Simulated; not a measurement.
# In3As: energies, forces and stress near the listed structure

Aim: see how energy, forces, stress and gap of In3As answer to further strains and shifts, swapped elements, distortions that keep the symmetry, other functionals. Nothing is relaxed unless a step says so.

Method: DFT PBE, scalar-relativistic, plane waves, PAW.

2 further runs of the same task are left out: 2 that didn't finish.

## Step 1: Starting point

It takes space group Pm-3m (No. 221, cubic). Conventional cell: a = 4.672 Å, b = 4.672 Å, c = 4.672 Å, α = 90.00°, β = 90.00°, γ = 90.00°. Around In (site symmetry 4/mmm) lie 8 In at 3.30 Å and 4 As at 3.30 Å. As (site symmetry m-3m) is surrounded by 12 In at 3.30 Å.

Coordinates:

```cif
data_structure
_symmetry_space_group_name_H-M 'P 1'
_symmetry_Int_Tables_number 1
_cell_length_a 4.6717
_cell_length_b 4.6717
_cell_length_c 4.6717
_cell_angle_alpha 90.000
_cell_angle_beta 90.000
_cell_angle_gamma 90.000
_cell_volume 101.96
loop_
_atom_site_label
_atom_site_type_symbol
_atom_site_fract_x
_atom_site_fract_y
_atom_site_fract_z
_atom_site_occupancy
In1 In 0.00000 0.50000 0.50000 1
In2 In 0.50000 0.00000 0.50000 1
In3 In 0.50000 0.50000 0.00000 1
As1 As 0.00000 0.00000 0.00000 1
```

The structure comes from the Materials Project (structure only).

## Step 2: Another functional, on a distorted cell: PBEsol

Against the listed cell: strain xx, yy, zz, yz, xz, xy = -0.3, -0.3, -0.3, +0.0, +0.0, +0.0 %.

Input file input.yaml:

```yaml
crystal:
  lattice:
    - [4.6595346294, 0.0, 0.0]
    - [0.0, 4.6595346294, 0.0]
    - [0.0, 0.0, 4.6595346294]
  atoms:
    - { symbol: In, position: [0.0, 0.5, 0.5] }
    - { symbol: In, position: [0.5, 0.0, 0.5] }
    - { symbol: In, position: [0.5, 0.5, 0.0] }
    - { symbol: As, position: [0.0, 0.0, 0.0] }
basis:
  ecutwfc: 420
kpoints:
  mp_grid: { grid: [10, 10, 10] }
hamiltonian:
  xc: pbesol
scf:
  occupations: { method: gaussian, width: 0.1 }
output:
  forces: true
  stress: true
  eigenvalues: true
  populations: true
```

Started as:

```console
$ dft run input.yaml --threads 1 --pin off --max-ram 1331MiB --backend cpu --events-out ev --progress --plain --runs-dir out
```

The program printed (excerpt; [...] marks lines left out):

```text
Warning: RAYON_NUM_THREADS=1 ignored (pool sized by the plan → 1); use --threads N
[...]
Pseudopotentials: kind: paw
Pseudopotential: In, paw, valence charge 13, recommended cutoff 420 eV (normal), In.paw
Pseudopotential: As, paw, valence charge 15, recommended cutoff 420 eV (normal), As.paw
Functional definition: PBEsol
[...]
Crystal: 4 atoms, lattice volume = 101.164 Å³
Basis set: ecut = 420 eV, 1935 PW (Γ), exchange–correlation on 64×64×64 points (8 copies of the dense FFT grid, shifted against one another)
Bands: 33, of which v1, the nominal top of the filled ones, is band 27 counted from 1 (26 counted from 0)
Symmetry: 48 space group operations
Space group: Pm-3m (ITA 221), of the structure as read, at distance tolerance 4.7e-5 Å
k-points: 56 of 1000
[...]
SCF iter   1: F=—  HF=-21388.903951 eV  |F-HF|=—  |Δ(HF+E_count)|=         —  Δρ=3.47e-3  dr2=2.32e-2  ethr=1.77e-3  ⟨swp⟩=6.9  Hψ=7676  notcnv=0  defer=3
[...]
SCF iter   8: F=-21388.893003 eV  HF=-21388.893003 eV  |F-HF|=5.08e-9  |Δ(HF+E_count)|=   1.94e-7  Δρ=2.46e-6  dr2=8.81e-9  ethr=1.85e-10  ⟨swp⟩=8.1  Hψ=7849  notcnv=0
[...]
SCF converged after 8 iterations
Free energy (F): -21388.893003 eV
[...]
E sigma→0 (E₀):  -21388.886017 eV
Entropy (-TS):   -0.013972 eV (-3.493 meV/atom)
Fermi energy:    9.789747 eV
[...]
--- Forces (eV/Å), atoms counted from 1 ---
  atom   1  In     0.00000000     0.00000000     0.00000000
  atom   2  In    -0.00000000    -0.00000000     0.00000000
  atom   3  In     0.00000000    -0.00000000    -0.00000000
  atom   4  As    -0.00000000     0.00000000     0.00000000
[...]
--- Stress (GPa, compression-positive) ---
       -2.364910      -0.000000       0.000000
        0.000000      -2.364910       0.000000
        0.000000       0.000000      -2.364910
  P = ⅓ Tr σ = -2.3649 GPa (-23.649 kbar)
--- Band table (eV; the first three rows and the last of 56) ---
[...]
--- Löwdin populations: 4 sites ---
  site symbol       q [e]
     0     In     12.9328
     1     In     12.9328
     2     In     12.9328
     3     As     15.1004
  spilling = 0.001873 (of n_electrons = 54.000000)
```

Run time: 37 s. Hardware: 1 thread of an x86-64 CPU, shared host; peak memory 0.45 GiB.

By site:

| atom | Löwdin electrons |
| --- | --- |
| In1 | 12.93 |
| In2 | 12.93 |
| In3 | 12.93 |
| As4 | 15.10 |

## Step 3: Substitution of an element, cell strained: In → Al, first probe

The change: Al takes all sites of In, and lengths are scaled by 0.931 as a first guess of the size; strain xx, yy, zz, yz, xz, xy = +2.0, +2.0, +2.0, +0.0, +0.0, +0.0 %.

Input file input.yaml:

```yaml
crystal:
  lattice:
    - [4.4361384442, 0.0, 0.0]
    - [0.0, 4.4361384442, 0.0]
    - [0.0, 0.0, 4.4361384442]
  atoms:
    - { symbol: Al, position: [0.0, 0.5, 0.5] }
    - { symbol: Al, position: [0.5, 0.0, 0.5] }
    - { symbol: Al, position: [0.5, 0.5, 0.0] }
    - { symbol: As, position: [0.0, 0.0, 0.0] }
basis:
  ecutwfc: 420
kpoints:
  mp_grid: { grid: [4, 4, 4] }
hamiltonian:
  xc: pbe
scf:
  occupations: { method: gaussian, width: 0.1 }
output:
  forces: true
  stress: true
  eigenvalues: true
```

Started as:

```console
$ dft run input.yaml --threads 1 --pin off --max-ram 1331MiB --backend cpu --events-out ev --progress --plain --runs-dir out
```

The program printed (excerpt; [...] marks lines left out):

```text
[...]
SCF converged after 6 iterations
Free energy (F): -6467.668811 eV
[...]
E sigma→0 (E₀):  -6467.662738 eV
Entropy (-TS):   -0.012146 eV (-3.037 meV/atom)
Fermi energy:    6.630890 eV
[...]
--- Forces (eV/Å), atoms counted from 1 ---
  atom   1  Al     0.00000000    -0.00000000     0.00000000
  atom   2  Al     0.00000000    -0.00000000     0.00000000
  atom   3  Al     0.00000000     0.00000000     0.00000000
  atom   4  As    -0.00000000    -0.00000000     0.00000000
[...]
--- Stress (GPa, compression-positive) ---
       -9.675977       0.000000      -0.000000
        0.000000      -9.675977       0.000000
       -0.000000       0.000000      -9.675977
  P = ⅓ Tr σ = -9.6760 GPa (-96.760 kbar)
--- Band table (eV; the first three rows and the last of 10) ---
  k-point 0: bands = ["-29.4281", "-29.4281", "-29.4280", "-29.4280", "-29.4280", "-5.1925", "0.7126", "3.3345", "3.3345", "3.3345", "4.9622", "4.9622", "8.9334", "8.9334", "8.9334", "11.0599"]
[...]
```

It took 5.4 s on 1 thread of an x86-64 CPU, shared host; peak memory 0.32 GiB.

## Step 4: Substitution of an element, cell strained: In → Al

Changes to input.yaml since step 3:

```diff
@@ -13,3 +13,3 @@
 kpoints:
-  mp_grid: { grid: [4, 4, 4] }
+  mp_grid: { grid: [10, 10, 10] }
 hamiltonian:
```

Started as:

```console
$ dft run input.yaml --threads 1 --pin off --max-ram 1331MiB --backend cpu --events-out ev --progress --plain --runs-dir out
```

The program printed (excerpt; [...] marks lines left out):

```text
Warning: RAYON_NUM_THREADS=1 ignored (pool sized by the plan → 1); use --threads N
[...]
Pseudopotentials: kind: paw
Pseudopotential: Al, paw, valence charge 3, recommended cutoff 420 eV (normal), Al.paw
Pseudopotential: As, paw, valence charge 15, recommended cutoff 420 eV (normal), As.paw
Functional definition: PBE
[...]
Crystal: 4 atoms, lattice volume = 87.300 Å³
Basis set: ecut = 420 eV, 1743 PW (Γ), exchange–correlation on 60×60×60 points (8 copies of the dense FFT grid, shifted against one another)
Bands: 16, of which v1, the nominal top of the filled ones, is band 12 counted from 1 (11 counted from 0)
Symmetry: 48 space group operations
Space group: Pm-3m (ITA 221), of the structure as read, at distance tolerance 4.4e-5 Å
k-points: 56 of 1000
[...]
SCF iter   1: F=—  HF=-6467.620108 eV  |F-HF|=—  |Δ(HF+E_count)|=         —  Δρ=1.84e-3  dr2=9.07e-3  ethr=1.77e-3  ⟨swp⟩=6.3  Hψ=5151  notcnv=0
[...]
SCF iter   7: F=-6467.617874 eV  HF=-6467.617874 eV  |F-HF|=3.20e-9  |Δ(HF+E_count)|=   4.39e-8  Δρ=1.51e-6  dr2=3.52e-9  ethr=4.17e-10  ⟨swp⟩=4.0  Hψ=2839  notcnv=0
[...]
SCF converged after 7 iterations
Free energy (F): -6467.617874 eV
[...]
E sigma→0 (E₀):  -6467.612980 eV
Entropy (-TS):   -0.009788 eV (-2.447 meV/atom)
Fermi energy:    6.546302 eV
[...]
--- Forces (eV/Å), atoms counted from 1 ---
  atom   1  Al     0.00000000     0.00000000     0.00000000
  atom   2  Al    -0.00000000    -0.00000000     0.00000000
  atom   3  Al    -0.00000000     0.00000000     0.00000000
  atom   4  As    -0.00000000    -0.00000000     0.00000000
[...]
--- Stress (GPa, compression-positive) ---
       -9.163779      -0.000000       0.000000
       -0.000000      -9.163779       0.000000
        0.000000       0.000000      -9.163779
  P = ⅓ Tr σ = -9.1638 GPa (-91.638 kbar)
--- Band table (eV; the first three rows and the last of 56) ---
  k-point 0: bands = ["-29.2250", "-29.2250", "-29.2247", "-29.2247", "-29.2247", "-5.1188", "0.7386", "3.3670", "3.3670", "3.3670", "4.9478", "4.9478", "8.9665", "8.9665", "8.9665", "11.0429"]
[...]
```

It took 12 s on 1 thread of an x86-64 CPU, shared host; peak memory 0.38 GiB.

## Step 5: Another functional, on a distorted cell: LDA

The change: strain xx, yy, zz, yz, xz, xy = -3.6, -3.6, -3.6, +0.0, +0.0, +0.0 %.

Input file input.yaml:

```yaml
crystal:
  lattice:
    - [4.5032201831, 0.0, 0.0]
    - [0.0, 4.5032201831, 0.0]
    - [0.0, 0.0, 4.5032201831]
  atoms:
    - { symbol: In, position: [0.0, 0.5, 0.5] }
    - { symbol: In, position: [0.5, 0.0, 0.5] }
    - { symbol: In, position: [0.5, 0.5, 0.0] }
    - { symbol: As, position: [0.0, 0.0, 0.0] }
basis:
  ecutwfc: 420
kpoints:
  mp_grid: { grid: [10, 10, 10] }
hamiltonian:
  xc: lda
scf:
  occupations: { method: gaussian, width: 0.1 }
output:
  forces: true
  stress: true
  eigenvalues: true
  populations: true
```

Started as:

```console
$ dft run input.yaml --threads 1 --pin off --max-ram 1331MiB --backend cpu --events-out ev --progress --plain --runs-dir out
```

The program printed (excerpt; [...] marks lines left out):

```text
Warning: RAYON_NUM_THREADS=1 ignored (pool sized by the plan → 1); use --threads N
[...]
Pseudopotentials: kind: paw
Pseudopotential: In, paw, valence charge 13, recommended cutoff 420 eV (normal), In.paw
Pseudopotential: As, paw, valence charge 15, recommended cutoff 420 eV (normal), As.paw
Functional definition: SPW92
[...]
Crystal: 4 atoms, lattice volume = 91.321 Å³
Basis set: ecut = 420 eV, 1791 PW (Γ)
Bands: 33, of which v1, the nominal top of the filled ones, is band 27 counted from 1 (26 counted from 0)
Symmetry: 48 space group operations
Space group: Pm-3m (ITA 221), of the structure as read, at distance tolerance 4.5e-5 Å
k-points: 56 of 1000
[...]
SCF iter   1: F=—  HF=-21144.834127 eV  |F-HF|=—  |Δ(HF+E_count)|=         —  Δρ=7.67e-3  dr2=3.02e-2  ethr=1.77e-3  ⟨swp⟩=6.9  Hψ=8297  notcnv=0  defer=7
[...]
SCF iter   7: F=-21144.821607 eV  HF=-21144.821607 eV  |F-HF|=2.55e-8  |Δ(HF+E_count)|=   1.82e-7  Δρ=5.62e-6  dr2=3.96e-8  ethr=1.85e-10  ⟨swp⟩=8.7  Hψ=7961  notcnv=0
[...]
SCF converged after 7 iterations
Free energy (F): -21144.821607 eV
[...]
E sigma→0 (E₀):  -21144.815029 eV
Entropy (-TS):   -0.013158 eV (-3.289 meV/atom)
Fermi energy:    11.175725 eV
[...]
--- Forces (eV/Å), atoms counted from 1 ---
  atom   1  In     0.00000000     0.00000000    -0.00000000
  atom   2  In     0.00000000    -0.00000000     0.00000000
  atom   3  In     0.00000000     0.00000000     0.00000000
  atom   4  As    -0.00000000    -0.00000000    -0.00000000
[...]
--- Stress (GPa, compression-positive) ---
        0.930440       0.000000       0.000000
        0.000000       0.930440       0.000000
        0.000000       0.000000       0.930440
  P = ⅓ Tr σ = 0.9304 GPa (9.304 kbar)
--- Band table (eV; the first three rows and the last of 56) ---
[...]
--- Löwdin populations: 4 sites ---
  site symbol       q [e]
     0     In     12.9394
     1     In     12.9394
     2     In     12.9394
     3     As     15.0774
  spilling = 0.001934 (of n_electrons = 54.000000)
```

Run time: 27 s. Hardware: 1 thread of an x86-64 CPU, shared host; peak memory 0.43 GiB.

Per atom:

| atom | Löwdin electrons |
| --- | --- |
| In1 | 12.94 |
| In2 | 12.94 |
| In3 | 12.94 |
| As4 | 15.08 |

## Step 6: A change within a subgroup

The change: strain xx, yy, zz, yz, xz, xy = -3.3, -4.8, -3.3, +0.0, +0.0, +0.0 %.

Input file input.yaml:

```yaml
crystal:
  lattice:
    - [4.51849658, 0.0, 0.0]
    - [0.0, 4.448421365, 0.0]
    - [0.0, 0.0, 4.51849658]
  atoms:
    - { symbol: In, position: [0.0, 0.5, 0.5] }
    - { symbol: In, position: [0.5, 0.0, 0.5] }
    - { symbol: In, position: [0.5, 0.5, 0.0] }
    - { symbol: As, position: [0.0, 0.0, 0.0] }
basis:
  ecutwfc: 420
kpoints:
  mp_grid: { grid: [8, 8, 8] }
hamiltonian:
  xc: pbe
scf:
  occupations: { method: gaussian, width: 0.1 }
output:
  forces: true
  stress: true
  eigenvalues: true
```

Started as:

```console
$ dft run input.yaml --threads 1 --pin off --max-ram 1331MiB --backend cpu --events-out ev --progress --plain --runs-dir out
```

The program printed (excerpt; [...] marks lines left out):

```text
Warning: RAYON_NUM_THREADS=1 ignored (pool sized by the plan → 1); use --threads N
[...]
Pseudopotentials: kind: paw
Pseudopotential: In, paw, valence charge 13, recommended cutoff 420 eV (normal), In.paw
Pseudopotential: As, paw, valence charge 15, recommended cutoff 420 eV (normal), As.paw
Functional definition: PBE
[...]
Crystal: 4 atoms, lattice volume = 90.823 Å³
Basis set: ecut = 420 eV, 1775 PW (Γ), exchange–correlation on 64×60×64 points (8 copies of the dense FFT grid, shifted against one another)
Bands: 33, of which v1, the nominal top of the filled ones, is band 27 counted from 1 (26 counted from 0)
Symmetry: 16 space group operations
Space group: P4/mmm (ITA 123), of the structure as read, at distance tolerance 4.5e-5 Å
k-points: 75 of 512
[...]
SCF iter   1: F=—  HF=-21649.153338 eV  |F-HF|=—  |Δ(HF+E_count)|=         —  Δρ=9.79e-4  dr2=7.87e-4  ethr=1.77e-3  ⟨swp⟩=7.0  Hψ=10273  notcnv=0  defer=4
[...]
SCF iter   7: F=-21649.150339 eV  HF=-21649.150339 eV  |F-HF|=9.78e-9  |Δ(HF+E_count)|=   8.74e-8  Δρ=3.28e-6  dr2=1.94e-8  ethr=1.85e-10  ⟨swp⟩=7.3  Hψ=9809  notcnv=0
[...]
SCF converged after 7 iterations
Free energy (F): -21649.150339 eV
[...]
E sigma→0 (E₀):  -21649.146258 eV
Entropy (-TS):   -0.008161 eV (-2.040 meV/atom)
Fermi energy:    11.621339 eV
[...]
--- Forces (eV/Å), atoms counted from 1 ---
  atom   1  In     0.00000000     0.00000000    -0.00000000
  atom   2  In     0.00000000     0.00000000     0.00000000
  atom   3  In    -0.00000000     0.00000000     0.00000000
  atom   4  As     0.00000000     0.00000000     0.00000000
[...]
--- Stress (GPa, compression-positive) ---
        6.842898       0.000000       0.000000
        0.000000       7.035080       0.000000
        0.000000       0.000000       6.842898
  P = ⅓ Tr σ = 6.9070 GPa (69.070 kbar)
--- Band table (eV; the first three rows and the last of 75) ---
[...]
```

It took 31 s on 1 thread of an x86-64 CPU, shared host; peak memory 0.48 GiB.

## Step 7: A distortion that keeps the symmetry

What differs from the listed cell: strain xx, yy, zz, yz, xz, xy = +3.3, +3.3, +3.3, +0.0, +0.0, +0.0 %.

Changes to input.yaml since step 6:

```diff
@@ -2,5 +2,5 @@
   lattice:
-    - [4.51849658, 0.0, 0.0]
-    - [0.0, 4.448421365, 0.0]
-    - [0.0, 0.0, 4.51849658]
+    - [4.827574995, 0.0, 0.0]
+    - [0.0, 4.827574995, 0.0]
+    - [0.0, 0.0, 4.827574995]
   atoms:
@@ -13,3 +13,3 @@
 kpoints:
-  mp_grid: { grid: [8, 8, 8] }
+  mp_grid: { grid: [10, 10, 10] }
 hamiltonian:
@@ -22 +22,2 @@
   eigenvalues: true
+  populations: true
```

Started as:

```console
$ dft run input.yaml --threads 1 --pin off --max-ram 1331MiB --backend cpu --events-out ev --progress --plain --runs-dir out
```

The program printed (excerpt; [...] marks lines left out):

```text
Warning: RAYON_NUM_THREADS=1 ignored (pool sized by the plan → 1); use --threads N
[...]
Pseudopotentials: kind: paw
Pseudopotential: In, paw, valence charge 13, recommended cutoff 420 eV (normal), In.paw
Pseudopotential: As, paw, valence charge 15, recommended cutoff 420 eV (normal), As.paw
Functional definition: PBE
[...]
Crystal: 4 atoms, lattice volume = 112.509 Å³
Basis set: ecut = 420 eV, 2205 PW (Γ), exchange–correlation on 72×72×72 points (8 copies of the dense FFT grid, shifted against one another)
Bands: 33, of which v1, the nominal top of the filled ones, is band 27 counted from 1 (26 counted from 0)
Symmetry: 48 space group operations
Space group: Pm-3m (ITA 221), of the structure as read, at distance tolerance 4.8e-5 Å
k-points: 56 of 1000
[...]
SCF iter   1: F=—  HF=-21649.265356 eV  |F-HF|=—  |Δ(HF+E_count)|=         —  Δρ=1.33e-3  dr2=5.72e-3  ethr=1.77e-3  ⟨swp⟩=6.9  Hψ=7571  notcnv=0  defer=3
[...]
SCF converged after 7 iterations
Free energy (F): -21649.261567 eV
[...]
E sigma→0 (E₀):  -21649.255270 eV
Entropy (-TS):   -0.012594 eV (-3.148 meV/atom)
Fermi energy:    8.469479 eV
[...]
--- Forces (eV/Å), atoms counted from 1 ---
  atom   1  In     0.00000000    -0.00000000    -0.00000000
  atom   2  In    -0.00000000    -0.00000000    -0.00000000
  atom   3  In     0.00000000     0.00000000    -0.00000000
  atom   4  As    -0.00000000     0.00000000    -0.00000000
[...]
--- Stress (GPa, compression-positive) ---
       -2.942629       0.000000       0.000000
        0.000000      -2.942629       0.000000
        0.000000       0.000000      -2.942629
  P = ⅓ Tr σ = -2.9426 GPa (-29.426 kbar)
--- Band table (eV; the first three rows and the last of 56) ---
[...]
--- Löwdin populations: 4 sites ---
  site symbol       q [e]
     0     In     12.9240
     1     In     12.9240
     2     In     12.9240
     3     As     15.1394
  spilling = 0.001638 (of n_electrons = 54.000000)
```

It took 40 s on 1 thread of an x86-64 CPU, shared host; peak memory 0.48 GiB.

By site:

| atom | Löwdin electrons |
| --- | --- |
| In1 | 12.92 |
| In2 | 12.92 |
| In3 | 12.92 |
| As4 | 15.14 |

## Step 8: Summary of results

| step | case | energy (meV/atom) | pressure (GPa) | largest force (eV/Å) | gap on the mesh (eV) |
| --- | --- | --- | --- | --- | --- |
| 2 | another functional, on a distorted cell: PBEsol | n/a | -2.4 | 0.00 | 0.00 |
| 4 | substitution of an element, cell strained: In → Al | n/a | -9.2 | 0.00 | 0.00 |
| 5 | another functional, on a distorted cell: LDA | n/a | 0.9 | 0.00 | 0.00 |
| 6 | a change within a subgroup | +0.0 | 6.9 | 0.00 | 0.00 |
| 7 | a distortion that keeps the symmetry | -27.3* | -2.9 | 0.00 | 0.00 |

Energies are counted from step 6, with the smearing taken to zero; a star marks another k mesh, which can shift energies by itself, so starred rows don't rank against the others. Other atoms or functionals have another zero of energy (n/a). A gap of 0.00 means none on the mesh at this level.

What this shows: The distorted cells of the listed formula and level show no gap on the mesh.
